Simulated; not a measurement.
# YSb: the cost of one run

Program: an electronic-structure code. Level of theory: DFT PBE, scalar-relativistic, plane waves, PAW. These are calculated values, not measurements.

### 1 The starting structure

Symmetry: Pm-3m, No. 221, cubic system. Conventional cell: a = 3.918 Å, b = 3.918 Å, c = 3.918 Å, α = 90.00°, β = 90.00°, γ = 90.00°. Y (site symmetry m-3m) has 8 Sb at 3.39 Å as nearest neighbours. Sb (site symmetry m-3m) is surrounded by 8 Y at 3.39 Å.

Coordinates:

```cif
data_structure
_symmetry_space_group_name_H-M 'P 1'
_symmetry_Int_Tables_number 1
_cell_length_a 3.9180
_cell_length_b 3.9180
_cell_length_c 3.9180
_cell_angle_alpha 90.000
_cell_angle_beta 90.000
_cell_angle_gamma 90.000
_cell_volume 60.15
loop_
_atom_site_label
_atom_site_type_symbol
_atom_site_fract_x
_atom_site_fract_y
_atom_site_fract_z
_atom_site_occupancy
Y1 Y 0.00000 0.00000 0.00000 1
Sb1 Sb 0.50000 0.50000 0.50000 1
```

This is candidate A: caesium chloride type (Pm-3m, No. 221).

(A quick probe on a coarse mesh, which set the mesh and smearing, is not shown.)

### 3 Rough relaxation on the coarse mesh (candidate A)

The input, input.yaml:

```yaml
crystal:
  lattice:
    - [3.9180238833, 0.0, 0.0]
    - [0.0, 3.9180238833, 0.0]
    - [0.0, 0.0, 3.9180238833]
  atoms:
    - { symbol: "Y", position: [0.0, 0.0, 0.0] }
    - { symbol: Sb, position: [0.5, 0.5, 0.5] }
basis:
  ecutwfc: 420
kpoints:
  mp_grid: { grid: [4, 4, 4] }
hamiltonian:
  xc: pbe
scf:
  occupations: { method: gaussian, width: 0.1 }
  lower_state_search: "off"
output:
  forces: true
  stress: true
  eigenvalues: true
relax:
  adjacent_minimum: "off"
  f_tol: 0.04
  max_steps: 70
  cell: { stress_tol: 0.4 }
```

Started as:

```sh
$ dft run input.yaml --threads 1 --pin off --max-ram 2560MiB --backend cpu --events-out ev --progress --plain --runs-dir out
```

Q: Estimate wall time and peak memory on 1 thread of Intel Xeon Platinum 8488C (Sapphire Rapids), shared host.

About 3.2 s, with a peak of 0.38 GiB.
